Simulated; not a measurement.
**FePtS3: one candidate of a structure search**

Aim: relax a trial structure of FePtS3 and see where it ends.

Program: an electronic-structure code. Level of theory: DFT PBE, scalar-relativistic, plane waves, PAW. These are calculated values, not measurements.

### Step 1. The structure to begin with

Symmetry: Pm-3m, No. 221, cubic system. The conventional cell has a = 4.680 Å, b = 4.680 Å, c = 4.680 Å, α = 90.00°, β = 90.00°, γ = 90.00°. Fe (site symmetry m-3m) has 6 S at 2.34 Å as nearest neighbours. Pt (site symmetry m-3m) has 12 S at 3.31 Å as nearest neighbours. Around S (site symmetry 4/mmm) lie 2 Fe at 2.34 Å and 4 Pt at 3.31 Å.

Structure file:

```cif
data_structure
_symmetry_space_group_name_H-M 'Pm-3m'
_symmetry_Int_Tables_number 221
_cell_length_a 4.6797
_cell_length_b 4.6797
_cell_length_c 4.6797
_cell_angle_alpha 90.000
_cell_angle_beta 90.000
_cell_angle_gamma 90.000
_cell_volume 102.48
loop_
_atom_site_label
_atom_site_type_symbol
_atom_site_symmetry_multiplicity
_atom_site_Wyckoff_symbol
_atom_site_fract_x
_atom_site_fract_y
_atom_site_fract_z
_atom_site_occupancy
Fe1 Fe 1 b 0.50000 0.50000 0.50000 1
Pt1 Pt 1 a 0.00000 0.00000 0.00000 1
S1 S 3 c 0.50000 0.50000 0.00000 1
```

Recipe of the guess: species swapped into a database cell of K3AuO (Pm-3m, No. 221), with S on the K sites, Pt on the Au sites and Fe on the O sites. The dimensions are guesses.

### Step 2. Probe: one point on a coarse mesh

The input, input.yaml:

```yaml
crystal:
  lattice:
    - [4.67967989, 0.0, 0.0]
    - [0.0, 4.67967989, 0.0]
    - [0.0, 0.0, 4.67967989]
  atoms:
    - { symbol: Fe, position: [0.5, 0.5, 0.5], spin: 4.0 }
    - { symbol: Pt, position: [0.0, 0.0, 0.0] }
    - { symbol: S, position: [0.5, 0.5, 0.0] }
    - { symbol: S, position: [0.0, 0.5, 0.5] }
    - { symbol: S, position: [0.5, 0.0, 0.5] }
basis:
  ecutwfc: 420
kpoints:
  mp_grid: { grid: [4, 4, 4] }
hamiltonian:
  xc: pbe
scf:
  occupations: { method: gaussian, width: 0.1 }
  lower_state_search: "off"
output:
  forces: true
  stress: true
  eigenvalues: true
  populations: true
magnetization:
  spin_polarized: true
```

The run is started by

```console
$ dft run input.yaml --threads 1 --pin off --max-ram 2048MiB --backend cpu --events-out ev --progress --plain --runs-dir out
```

The program printed, shortened:

```text
Warning: RAYON_NUM_THREADS=1 ignored (pool sized by the plan → 1); use --threads N
[...]
Pseudopotentials: kind: paw
Pseudopotential: Fe, paw, valence charge 16, recommended cutoff 420 eV (normal), Fe.paw
Pseudopotential: Pt, paw, valence charge 18, recommended cutoff 420 eV (normal), Pt.paw
Pseudopotential: S, paw, valence charge 6, recommended cutoff 420 eV (normal), S.paw
Functional definition: PBE
[...]
Crystal: 5 atoms, lattice volume = 102.482 Å³
Basis set: ecut = 420 eV, 2007 PW (Γ), exchange–correlation on 64×64×64 points (8 copies of the dense FFT grid, shifted against one another)
Bands: 34, of which v1, the nominal top of the filled ones, is band 26 counted from 1 (25 counted from 0)
Symmetry: 48 space group operations
Space group: Pm-3m (ITA 221), of the structure as read, at distance tolerance 4.7e-5 Å
Magnetic group: BNS 221.92 (UNI 1594), of the structure as read, at distance tolerance 4.7e-5 Å
k-points: 10 of 64
[...]
Starting moments: Σ|m| = 4 μB on 1 of 5 sites
[...]
SCF iter   1: F=—  HF=-19720.393454 eV  |F-HF|=—  |Δ(HF+E_count)|=         —  Δρ=3.17e-1 (↑1.31e-1 ↓3.17e-1)  dr2=3.51e2  dr2_m=1.67e1  M=0.255 μB ∫|m|=0.424 μB  β_m=0.30  ethr=3.10e-3  ⟨swp⟩=6.0  Hψ=2749  notcnv=0
[...]
spin=Collinear: Kerker preconditioning applied to the charge; magnetization (m = ρ↑ − ρ↓) channel mixes plain (no charge-response kernel on spin).
[...]
SCF converged after 20 iterations
Magnetization: 3.4002 μB (27.7001 up, 24.2999 down)
Absolute magnetization: 3.5514 μB (∫|ρ↑−ρ↓|, with the PAW one-centre terms)
Spin contamination: 0.2606 ħ² per cell (⟨S²⟩ above its minimum at these occupations)
Per-site moments (μB) at R_I (Å): [(2.4357667696948817, 0.9651839773125), (0.17247556345371132, 1.3649762709005433), (0.15539044461879672, 0.9651839773125), (0.15539044461879623, 0.9651839773125), (0.1553904446187966, 0.9651839773125)]
Free energy (F): -19705.542599 eV
[...]
E sigma→0 (E₀):  -19705.523033 eV
Entropy (-TS):   -0.039133 eV (-7.827 meV/atom)
Fermi energy:    7.911555 eV
[...]
--- Forces (eV/Å), atoms counted from 1 ---
  atom   1  Fe     0.00000000    -0.00000000    -0.00000000
  atom   2  Pt    -0.00000000     0.00000000     0.00000000
  atom   3  S      0.00000000     0.00000000     0.00000000
  atom   4  S      0.00000000     0.00000000    -0.00000000
  atom   5  S      0.00000000    -0.00000000    -0.00000000
[...]
--- Stress (GPa, compression-positive) ---
      -10.492847      -0.000000       0.000000
        0.000000     -10.492847       0.000000
        0.000000       0.000000     -10.492847
  P = ⅓ Tr σ = -10.4928 GPa (-104.928 kbar)
--- Band table (eV; the first three rows and the last of 20) ---
[...]
--- Löwdin populations: 5 sites ---
  site symbol       q [e]    m [muB]
     0     Fe     15.2640     2.4522
     1     Pt     17.6917     0.1354
     2      S      6.2649     0.2694
     3      S      6.2649     0.2694
     4      S      6.2649     0.2694
  spilling = 0.004801 (of n_electrons = 52.000000)
```

Run time: 7.1 s. Hardware: 1 thread of Intel Xeon Platinum 8259CL at 2.50GHz (Skylake/Cascade Lake), shared host; peak memory 0.44 GiB.

By site:

```
atom  moment in the atom's sphere (μB)  Löwdin electrons
 Fe1                              2.44             15.26
 Pt2                              0.17             17.69
  S3                              0.16              6.26
  S4                              0.16              6.26
  S5                              0.16              6.26
```

The Löwdin counts miss 0.25 of the 52 electrons, which the atomic orbitals do not span, so they are no charges.

From the probe: pressure -10.5 GPa, largest force 0.00 eV/Å, gap on this mesh none (metal). A guess like this is first relaxed loosely on the coarse mesh.

### Step 3. Coarse relaxation

input.yaml: that of step 2 with these lines changed.

```diff
@@ -27 +27,6 @@
   spin_polarized: true
+relax:
+  adjacent_minimum: "off"
+  f_tol: 0.04
+  max_steps: 70
+  cell: { stress_tol: 0.4 }
```

The run is started by

```console
$ dft run input.yaml --threads 1 --pin off --max-ram 2048MiB --backend cpu --events-out ev --progress --plain --runs-dir out
```

The program printed:

```text
Warning: RAYON_NUM_THREADS=1 ignored (pool sized by the plan → 1); use --threads N
Engine: dft, x86_64-unknown-linux-gnu
Pseudopotentials: kind: paw
Pseudopotential: Fe, paw, valence charge 16, recommended cutoff 420 eV (normal), Fe.paw
Pseudopotential: Pt, paw, valence charge 18, recommended cutoff 420 eV (normal), Pt.paw
Pseudopotential: S, paw, valence charge 6, recommended cutoff 420 eV (normal), S.paw
Functional definition: PBE
  parameter kappa = 0.804
  parameter beta = 0.06672455060314922
  exchange = pbe_x(kappa = kappa, mu = beta*pi^2/3)
  correlation = pbe_c(beta = beta)
Crystal: 5 atoms, lattice volume = 102.482 Å³
Basis set: ecut = 420 eV, 2007 PW (Γ), exchange–correlation on 64×64×64 points (8 copies of the dense FFT grid, shifted against one another)
Bands: 34, of which v1, the nominal top of the filled ones, is band 26 counted from 1 (25 counted from 0)
Symmetry: 48 space group operations
Space group: Pm-3m (ITA 221), of the structure as read, at distance tolerance 4.7e-5 Å
Magnetic group: BNS 221.92 (UNI 1594), of the structure as read, at distance tolerance 4.7e-5 Å
k-points: 10 of 64
Non-local potential: Fe, projectors of the file, l = 0: 3, l = 1: 2, l = 2: 3, l = 3: 1
Non-local potential: Pt, projectors of the file, l = 0: 3, l = 1: 2, l = 2: 2, l = 3: 1
Non-local potential: S, projectors of the file, l = 0: 2, l = 1: 2, l = 2: 2
PAW form: soft (Blöchl's): semilocal exchange-correlation on the pseudo side does not see the compensation charge
PAW one-centre angular grid: Fe, 590 points (default); XC on 64 Gauss nodes
PAW one-centre angular grid: Pt, 590 points (default); XC on 64 Gauss nodes
PAW one-centre angular grid: S, 110 points (default); XC on 64 Gauss nodes
Initial density: superposition of atomic densities (chi_scale 0.1, normalization cell, long waves kept (reshape's long-wave potential 0.02 eV rms))
Starting moments: Σ|m| = 4 μB on 1 of 5 sites
Initial wavefunctions: pseudopotential atomic-orbital guess
Functional: x = pbe(κ = 0.804, μ = 0.2195149727645171), c = pbe(β = 0.06672455060314922)
SCF iter   1: F=—  HF=-19720.393454 eV  |F-HF|=—  |Δ(HF+E_count)|=         —  Δρ=3.17e-1 (↑1.31e-1 ↓3.17e-1)  dr2=3.51e2  dr2_m=1.67e1  M=0.255 μB ∫|m|=0.424 μB  β_m=0.30  ethr=3.10e-3  ⟨swp⟩=6.0  Hψ=2749  notcnv=0
preconditioner: auto → Kerker (q_TF=auto, 2.437 Å⁻¹)  [metal: Δε(μ)=0.011 eV  Ē_g=8.044 eV  σ=0.100 eV  W_gap=0.06  n_scr=26 (ndim 8)  ℏωp=22.0 eV  f_vac=0.000  D(μ)=10.07/eV (n_scr^D=122)]
spin=Collinear: Kerker preconditioning applied to the charge; magnetization (m = ρ↑ − ρ↓) channel mixes plain (no charge-response kernel on spin).
SCF iter   2: F=—  HF=-19725.304925 eV  |F-HF|=—  |Δ(HF+E_count)|=    4.91e0  Δρ=3.59e-1 (↑3.59e-1 ↓1.22e-1)  dr2=2.61e2  dr2_m=1.47e1  M=0.290 μB ∫|m|=1.166 μB  β_m=0.30  ethr=3.10e-3  ⟨swp⟩=4.2  Hψ=1998  notcnv=0  defer=19
preconditioner: auto → Resta (q_TF=auto, 2.437 Å⁻¹)  ε∞=7.1  [insulator: Δε(μ)=0.317 eV  Ē_g=8.918 eV  σ=0.100 eV  W_gap=0.52  n_scr=26 (ndim 8)  ℏωp=22.0 eV  f_vac=0.000  D(μ)=1.22/eV (n_scr^D=6)  ε∞_Penn≈7.1]
spin=Collinear: Resta preconditioning applied to the charge; magnetization (m = ρ↑ − ρ↓) channel mixes plain (no charge-response kernel on spin).
SCF iter   3: F=—  HF=-19708.473014 eV  |F-HF|=—  |Δ(HF+E_count)|=    1.68e1  Δρ=9.97e-2 (↑4.87e-2 ↓9.97e-2)  dr2=2.37e1  dr2_m=2.56e0  M=2.537 μB ∫|m|=2.714 μB  β_m=0.30  ethr=3.10e-3  ⟨swp⟩=4.0  Hψ=1820  notcnv=0  defer=49
Mixer restart at iter 3: flushing history
spin-set hold released at iteration 3 (the charge has settled, or the pull on large starting moments outlasts its swing): the magnetisation degrees of freedom join the quasi-Newton model from the next iteration; the mixer history was flushed
SCF iter   4: F=—  HF=-19706.859539 eV  |F-HF|=—  |Δ(HF+E_count)|=    1.61e0  Δρ=6.95e-2 (↑6.95e-2 ↓6.92e-2)  dr2=1.96e1  dr2_m=6.59e-2  M=3.146 μB ∫|m|=3.726 μB  β_m=0.27  ethr=3.10e-3  ⟨swp⟩=3.1  Hψ=1526  notcnv=0  defer=34
SCF iter   5: F=—  HF=-19706.140397 eV  |F-HF|=—  |Δ(HF+E_count)|=   7.19e-1  Δρ=1.14e-1 (↑1.23e-2 ↓1.14e-1)  dr2=2.00e1  dr2_m=2.99e0  M=2.061 μB ∫|m|=2.191 μB  β_m=0.21  ethr=3.10e-3  ⟨swp⟩=3.0  Hψ=1494  notcnv=0  defer=35
SCF iter   6: F=—  HF=-19705.519144 eV  |F-HF|=—  |Δ(HF+E_count)|=   6.21e-1  Δρ=1.47e-2 (↑1.47e-2 ↓1.40e-2)  dr2=1.93e-1  dr2_m=1.47e-1  M=2.873 μB ∫|m|=3.135 μB  β_m=0.27  ethr=3.10e-3  ⟨swp⟩=2.2  Hψ=994  notcnv=0  defer=33
SCF iter   7: F=—  HF=-19705.553111 eV  |F-HF|=—  |Δ(HF+E_count)|=   3.40e-2  Δρ=2.64e-2 (↑7.35e-3 ↓2.64e-2)  dr2=1.11e0  dr2_m=2.27e-1  M=2.772 μB ∫|m|=2.995 μB  β_m=0.17  ethr=3.71e-4  ⟨swp⟩=2.4  Hψ=1101  notcnv=0  defer=30  recentre
SCF iter   8: F=—  HF=-19705.526452 eV  |F-HF|=—  |Δ(HF+E_count)|=   2.67e-2  Δρ=8.09e-3 (↑6.78e-3 ↓8.09e-3)  dr2=5.28e-2  dr2_m=4.33e-2  M=2.933 μB ∫|m|=3.176 μB  β_m=0.39  ethr=3.71e-4  ⟨swp⟩=1.3  Hψ=658  notcnv=0  defer=30
SCF iter   9: F=—  HF=-19705.540208 eV  |F-HF|=—  |Δ(HF+E_count)|=   1.38e-2  Δρ=2.50e-3 (↑2.50e-3 ↓2.42e-3)  dr2=3.75e-2  dr2_m=1.71e-3  M=3.027 μB ∫|m|=3.246 μB  β_m=0.49  ethr=1.01e-4  ⟨swp⟩=2.5  Hψ=1272  notcnv=0  defer=30
SCF iter  10: F=—  HF=-19705.540555 eV  |F-HF|=—  |Δ(HF+E_count)|=   3.48e-4  Δρ=2.51e-3 (↑2.01e-3 ↓2.51e-3)  dr2=1.47e-2  dr2_m=3.58e-3  M=3.133 μB ∫|m|=3.322 μB  β_m=0.75  ethr=7.21e-5  ⟨swp⟩=2.1  Hψ=755  notcnv=0  defer=30
SCF iter  11: F=—  HF=-19705.540645 eV  |F-HF|=—  |Δ(HF+E_count)|=   8.96e-5  Δρ=1.93e-3 (↑1.25e-3 ↓1.93e-3)  dr2=1.35e-3  dr2_m=2.22e-3  M=3.184 μB ∫|m|=3.360 μB  β_m=0.87  ethr=2.83e-5  ⟨swp⟩=1.0  Hψ=700  notcnv=0  defer=30
SCF iter  12: F=—  HF=-19705.542285 eV  |F-HF|=—  |Δ(HF+E_count)|=   1.64e-3  Δρ=3.34e-3 (↑8.55e-4 ↓3.34e-3)  dr2=1.35e-2  dr2_m=3.44e-3  M=3.302 μB ∫|m|=3.460 μB  β_m=0.87  ethr=2.60e-6  ⟨swp⟩=2.0  Hψ=997  notcnv=0  defer=30
SCF iter  13: F=—  HF=-19705.543397 eV  |F-HF|=—  |Δ(HF+E_count)|=   1.11e-3  Δρ=3.99e-3 (↑8.35e-4 ↓3.99e-3)  dr2=2.74e-2  dr2_m=2.84e-3  M=3.397 μB ∫|m|=3.548 μB  β_m=0.94  ethr=2.60e-6  ⟨swp⟩=2.0  Hψ=957  notcnv=0  defer=30
SCF iter  14: F=—  HF=-19705.542466 eV  |F-HF|=—  |Δ(HF+E_count)|=   9.31e-4  Δρ=9.75e-4 (↑1.87e-4 ↓9.75e-4)  dr2=1.69e-3  dr2_m=2.17e-4  M=3.434 μB ∫|m|=3.581 μB  β_m=0.93  ethr=2.60e-6  ⟨swp⟩=2.0  Hψ=907  notcnv=0  defer=30
SCF iter  15: F=—  HF=-19705.542446 eV  |F-HF|=—  |Δ(HF+E_count)|=   2.02e-5  Δρ=3.46e-4 (↑1.19e-4 ↓3.46e-4)  dr2=2.29e-4  dr2_m=2.09e-5  M=3.417 μB ∫|m|=3.567 μB  β_m=0.97  ethr=2.60e-6  ⟨swp⟩=1.0  Hψ=675  notcnv=0  defer=30
SCF iter  16: F=—  HF=-19705.542450 eV  |F-HF|=—  |Δ(HF+E_count)|=   4.63e-6  Δρ=2.95e-4 (↑1.22e-4 ↓2.95e-4)  dr2=1.94e-4  dr2_m=8.87e-6  M=3.404 μB ∫|m|=3.555 μB  β_m=0.73  ethr=4.40e-7  ⟨swp⟩=1.1  Hψ=679  notcnv=0  defer=29
SCF iter  17: F=—  HF=-19705.542436 eV  |F-HF|=—  |Δ(HF+E_count)|=   1.41e-5  Δρ=2.62e-5 (↑1.88e-5 ↓2.62e-5)  dr2=2.22e-6  dr2_m=1.37e-7  M=3.401 μB ∫|m|=3.553 μB  β_m=0.86  ethr=3.74e-7  ⟨swp⟩=1.0  Hψ=650  notcnv=0  defer=29
SCF iter  18: F=—  HF=-19705.542599 eV  |F-HF|=—  |Δ(HF+E_count)|=   1.63e-4  Δρ=7.30e-6 (↑5.08e-6 ↓7.30e-6)  dr2=7.57e-8  dr2_m=1.63e-8  M=3.400 μB ∫|m|=3.552 μB  β_m=0.93  ethr=1.92e-10  ⟨swp⟩=7.8  Hψ=3346  notcnv=0
SCF iter  19: F=—  HF=-19705.542599 eV  |F-HF|=—  |Δ(HF+E_count)|=   5.78e-8  Δρ=9.16e-6 (↑6.40e-6 ↓9.16e-6)  dr2=4.37e-7  dr2_m=1.38e-8  M=3.400 μB ∫|m|=3.552 μB  β_m=0.72  ethr=1.46e-10  ⟨swp⟩=2.0  Hψ=1013  notcnv=0  recentre
SCF iter  20: F=-19705.542599 eV  HF=-19705.542599 eV  |F-HF|=3.02e-8  |Δ(HF+E_count)|=   1.89e-8  Δρ=2.03e-6 (↑1.74e-6 ↓2.03e-6)  dr2=3.31e-8  dr2_m=3.54e-10  M=3.400 μB ∫|m|=3.552 μB  ethr=1.46e-10  ⟨swp⟩=2.0  Hψ=1885  notcnv=0
SCF 1 converged in 20 iterations: F = -19705.542599 eV  dr2 = 3.31e-8
relax step   1: F+E_penalty+E_count = -19705.54259914 eV  Δ(F+E_penalty+E_count) = +0.000e0 eV  max|allowed force component| = 1.061e-28 eV/Å  Δτ_max = 0.0000 Å  P = -10.493 GPa  Ω = 102.482 Å³  (20 SCF iters, dr2 threshold 1.00e-7 eV, accepted)
[... 21 lines left out ...]
relax step   2: F+E_penalty+E_count = -19706.11670659 eV  Δ(F+E_penalty+E_count) = -5.741e-1 eV  max|allowed force component| = 1.020e-29 eV/Å  Δτ_max = 0.0000 Å  P = -5.180 GPa  Ω = 91.335 Å³  energy of the carried Pulay correction = +1.557e-3 eV  (13 SCF iters, dr2 threshold 5.00e-7 eV, accepted)
[... 17 lines left out ...]
relax step   3: F+E_penalty+E_count = -19706.20138534 eV  Δ(F+E_penalty+E_count) = -8.468e-2 eV  max|allowed force component| = 1.793e-29 eV/Å  Δτ_max = 0.0000 Å  P = +2.833 GPa  Ω = 82.600 Å³  energy of the carried Pulay correction = +2.909e-3 eV  (12 SCF iters, dr2 threshold 5.00e-7 eV, accepted)
[... 21 lines left out ...]
relax step   4: F+E_penalty+E_count = -19706.22277436 eV  Δ(F+E_penalty+E_count) = -2.139e-2 eV  max|allowed force component| = 4.528e-29 eV/Å  Δτ_max = 0.0000 Å  P = -0.274 GPa  Ω = 85.491 Å³  energy of the carried Pulay correction = +2.448e-3 eV  (13 SCF iters, dr2 threshold 5.00e-7 eV, accepted)
[... 15 lines left out ...]
relax step   5: F+E_penalty+E_count = -19706.21973458 eV  Δ(F+E_penalty+E_count) = +3.040e-3 eV  max|allowed force component| = 1.323e-29 eV/Å  Δτ_max = 0.0000 Å  P = -0.267 GPa  Ω = 85.491 Å³  stress off target by 2.67e-1 GPa  SCF on the basis re-selected at this cell (its energy is not comparable with the rows above)  (9 SCF iters)
basis re-selected at this cell: Δ(F+E_penalty+E_count) = +3.040e-3 eV, ΔP = +0.007 GPa vs the last step (what re-selecting the basis moved, of the pressure what is left beyond the Pulay correction that the steps carried, after the strain that the cell walked since its last selection, with what the two solves' SCF thresholds leave and, on support functions, any second-order correction that the steps lacked; it is no measure of the basis error at this ecutwfc). The dense FFT grid was sized anew with the basis: this SCF ran on 30×30×30 points, the steps before it on 32×32×32, so part of this shift can come from that change (see relax.cell in the input reference). This SCF's stress stands 2.67e-1 GPa from its target on what of the cell is left free (relax.cell.stress_tol is 4.00e-1 GPa) and its largest allowed force component is 1.32e-29 eV/Å (relax.f_tol is 4.00e-2 eV/Å): within both
SCF converged after 9 iterations
Magnetization: 2.7363 μB (27.3682 up, 24.6318 down)
Absolute magnetization: 2.8119 μB (∫|ρ↑−ρ↓|, with the PAW one-centre terms)
Spin contamination: 0.1780 ħ² per cell (⟨S²⟩ above its minimum at these occupations)
Per-site moments (μB) at R_I (Å): [(1.8415945263077922, 0.9085871419313789), (0.12181966535066309, 1.284936258717164), (0.1443198933240478, 0.9085871419313789), (0.1443198933240477, 0.9085871419313789), (0.14431989332404768, 0.9085871419313789)]
Free energy (F): -19706.219735 eV
Harris-Foulkes:  -19706.219735 eV  (|F-HF|=9.13e-10)
Internal energy: -19706.198494 eV  (E = F + TS)
E sigma→0 (E₀):  -19706.209114 eV
Entropy (-TS):   -0.021241 eV (-4.248 meV/atom)
Fermi energy:    10.830354 eV
--- Per-component energies (eV) ---
  E_band       = -600.308137
  E_kinetic    = 1305.432581
  E_local      = -5646.511570  (includes V_loc(G=0)·N_el)
  E_nonlocal   = 507.815888
  E_hartree    = 2272.259829
  E_xc         = -666.094702
  E_vxc        = -710.488644  (∫ρ·V_xc dr)
  E_paw        = -12620.898885  (= ΣΔE_a)
  E_vpaw       = -601.078656  (= ΣTr[D̂ρ^β])
  E_aug_tail   = 0.001000  (compensation charges beyond the density's cutoff)
  E_ewald      = -4858.202634
  E_smearing   = -0.021241  (= −TS)
  E_closure    = 0.000000  (closes the sum)
  Σ components = -19706.219735   (vs F -19706.219735, Δ=0.00e0)
--- Forces (eV/Å), atoms counted from 1 ---
  atom   1  Fe    -0.00000000    -0.00000000     0.00000000
  atom   2  Pt    -0.00000000    -0.00000000     0.00000000
  atom   3  S     -0.00000000     0.00000000     0.00000000
  atom   4  S     -0.00000000    -0.00000000    -0.00000000
  atom   5  S     -0.00000000     0.00000000     0.00000000
  max |Σ_I F_I| component: 1.80e-29 eV/Å
--- Stress (GPa, compression-positive) ---
       -0.266981      -0.000000       0.000000
       -0.000000      -0.266981       0.000000
        0.000000       0.000000      -0.266981
  P = ⅓ Tr σ = -0.2670 GPa (-2.670 kbar)
--- Band table (eV; the first three rows and the last of 20) ---
  k-point 0 ↑: bands = ["-86.4682", "-77.7022", "-43.7821", "-43.7821", "-43.7821", "-40.7250", "-40.7250", "-40.7250", "-4.3043", "-1.5978", "-1.5978", "5.3504", "5.3504", "5.3504", "7.8272", "7.8272", "7.8272", "8.5582", "8.5582", "9.1742", "9.1742", "9.1742", "9.2154", "9.2154", "9.2154", "9.4793", "9.4793", "10.0034", "10.1911", "10.1911", "10.1911", "16.2605", "18.4653", "18.4653"]
[... 3 lines left out ...]
--- Relaxed structure (4 steps of the walk, 4 accepted, 1 SCFs on fresh bases) ---
  F+E_penalty+E_count = -19706.21973458 eV   max|allowed force component| = 1.323e-29 eV/Å   (the final SCF, on the basis selected at the relaxed cell)
  cell:  # Å, volume = 85.4905 Å³
    - [4.405270991182443, -6.339519400274651e-34, -2.182720603638867e-33]
    - [-8.907425992790966e-34, 4.405270991182443, -6.419766481290786e-35]
    - [-2.182720603638867e-33, -6.419766481290786e-35, 4.405270991182443]
  atoms:
    - { symbol: Fe, position: [0.5, 0.5, 0.5] }
    - { symbol: Pt, position: [-4.11551642339475e-35, 4.286996274146987e-37, 1.2003589567804643e-36] }
    - { symbol: S, position: [0.5, 0.5, -2.2292380627068542e-36] }
    - { symbol: S, position: [3.4295970195635796e-35, 0.5, 0.5] }
    - { symbol: S, position: [0.5, 1.7584119027696555e-47, 0.5] }
--- Löwdin populations: 5 sites ---
  site symbol       q [e]    m [muB]
     0     Fe     15.4668     1.8478
     1     Pt     17.7199     0.0697
     2      S      6.1639     0.2707
     3      S      6.1639     0.2707
     4      S      6.1639     0.2707
  spilling = 0.006184 (of n_electrons = 52.000000)
```

Wall time 26 s (1 thread of Intel Xeon Platinum 8259CL at 2.50GHz (Skylake/Cascade Lake), shared host); peak memory 0.47 GiB.

The steps of the relaxation:

| step | E - E(step 1) (eV/cell) | largest force component (eV/Å) | pressure (GPa) | volume (Å³) |
| --- | --- | --- | --- | --- |
| 1 | 0.0000 | 0.0000 | -10.49 | 102.48 |
| 2 | -0.5741 | 0.0000 | -5.18 | 91.34 |
| 3 | -0.6588 | 0.0000 | 2.83 | 82.60 |
| 4 | -0.6802 | 0.0000 | -0.27 | 85.49 |
| 5 | -0.6771 | 0.0000 | -0.27 | 85.49 |

Step 1 is the start. Step 5 repeats the geometry before it on a plane-wave basis chosen anew for that cell, so its energy need not be comparable with the rows above.

|  | before | after | change |
| --- | --- | --- | --- |
| a (Å) | 4.680 | 4.405 | -5.9 % |
| b (Å) | 4.680 | 4.405 | -5.9 % |
| c (Å) | 4.680 | 4.405 | -5.9 % |
| volume (Å³/atom) | 20.50 | 17.10 | -16.6 % |
| shortest distance (Å) | 2.340 | 2.203 | -5.9 % |
| space group (0.01 Å) | Pm-3m | Pm-3m | same |

The run keeps the 48 symmetry operations of the start, so it could not have lowered the symmetry.

By site:

```
atom  moment in the atom's sphere (μB)  Löwdin electrons
 Fe1                              1.84             15.47
 Pt2                              0.12             17.72
  S3                              0.14              6.16
  S4                              0.14              6.16
  S5                              0.14              6.16
```

The Löwdin counts miss 0.32 of the 52 electrons, which the atomic orbitals do not span, so they are no charges.

[end of part 1 of 2]
